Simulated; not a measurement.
# Ag6Ir: one candidate of a structure search

Aim: relax a trial structure of Ag6Ir and see where it ends.

Computed with an electronic-structure code (DFT PBE, scalar-relativistic, plane waves, PAW, unless a step's input says otherwise).

## Step 1: The structure to begin with

The structure is cubic, space group Pm-3m (No. 221). Conventional cell: a = 5.389 Å, b = 5.389 Å, c = 5.389 Å, α = 90.00°, β = 90.00°, γ = 90.00°. Ag (site symmetry 4mm) has 5 Ag at 2.21 to 2.26 Å as nearest neighbours. Ir (site symmetry m-3m) is surrounded by 24 Ag at 3.98 Å.

Structure file:

```
CELL_PARAMETERS angstrom
5.38888 0.00000 0.00000
0.00000 5.38888 0.00000
0.00000 0.00000 5.38888
ATOMIC_POSITIONS crystal
Ag 0.21000 0.50000 0.50000
Ag 0.50000 0.21000 0.50000
Ag 0.79000 0.50000 0.50000
Ag 0.50000 0.79000 0.50000
Ag 0.50000 0.50000 0.21000
Ag 0.50000 0.50000 0.79000
Ir 0.00000 0.00000 0.00000
```

The cell is invented: species swapped into a database cell of SiB6 (Pm-3m, No. 221), with Ir on the Si sites and Ag on the B sites. The dimensions are guesses.

## Step 2: The guess as it stands, on a coarse mesh

input.yaml reads:

```yaml
crystal:
  lattice:
    - [5.38887799, 0.0, 0.0]
    - [0.0, 5.38887799, 0.0]
    - [0.0, 0.0, 5.38887799]
  atoms:
    - { symbol: Ag, position: [0.20999999, 0.5, 0.5] }
    - { symbol: Ag, position: [0.5, 0.20999999, 0.5] }
    - { symbol: Ag, position: [0.79000001, 0.5, 0.5] }
    - { symbol: Ag, position: [0.5, 0.79000001, 0.5] }
    - { symbol: Ag, position: [0.5, 0.5, 0.20999999] }
    - { symbol: Ag, position: [0.5, 0.5, 0.79000001] }
    - { symbol: Ir, position: [0.0, 0.0, 0.0] }
basis:
  ecutwfc: 420
kpoints:
  mp_grid: { grid: [4, 4, 4] }
hamiltonian:
  xc: pbe
scf:
  occupations: { method: gaussian, width: 0.1 }
  lower_state_search: "off"
output:
  forces: true
  stress: true
  eigenvalues: true
```

Started as:

```console
$ dft run input.yaml --threads 1 --pin off --max-ram 2560MiB --backend cpu --events-out ev --progress --plain --runs-dir out
```

Standard output (excerpt; [...] marks lines left out):

```text
[...]
SCF converged after 8 iterations
Free energy (F): -57451.217572 eV
[...]
E sigma→0 (E₀):  -57451.197934 eV
Entropy (-TS):   -0.039275 eV (-5.611 meV/atom)
Fermi energy:    12.250795 eV
[...]
--- Forces (eV/Å), atoms counted from 1 ---
  atom   1  Ag   -14.70153713    -0.00000000     0.00000000
  atom   2  Ag     0.00000000   -14.70153713     0.00000000
  atom   3  Ag    14.70153713     0.00000000     0.00000000
  atom   4  Ag    -0.00000000    14.70153713     0.00000000
  atom   5  Ag     0.00000000     0.00000000   -14.70153713
  atom   6  Ag     0.00000000     0.00000000    14.70153713
  atom   7  Ir    -0.00000000     0.00000000     0.00000000
[...]
--- Stress (GPa, compression-positive) ---
       68.562886       0.000000       0.000000
        0.000000      68.562886       0.000000
        0.000000       0.000000      68.562886
  P = ⅓ Tr σ = 68.5629 GPa (685.629 kbar)
--- Band table (eV; the first three rows and the last of 10) ---
[...]
```

It took 7.8 s on 1 thread of Arm Neoverse V1, shared host; peak memory 0.44 GiB.

From the probe: pressure 68.6 GPa, largest force 14.70 eV/Å, gap on this mesh none (metal). A cheap, loose relaxation comes first.

(Part 1 of 4 ends here.)
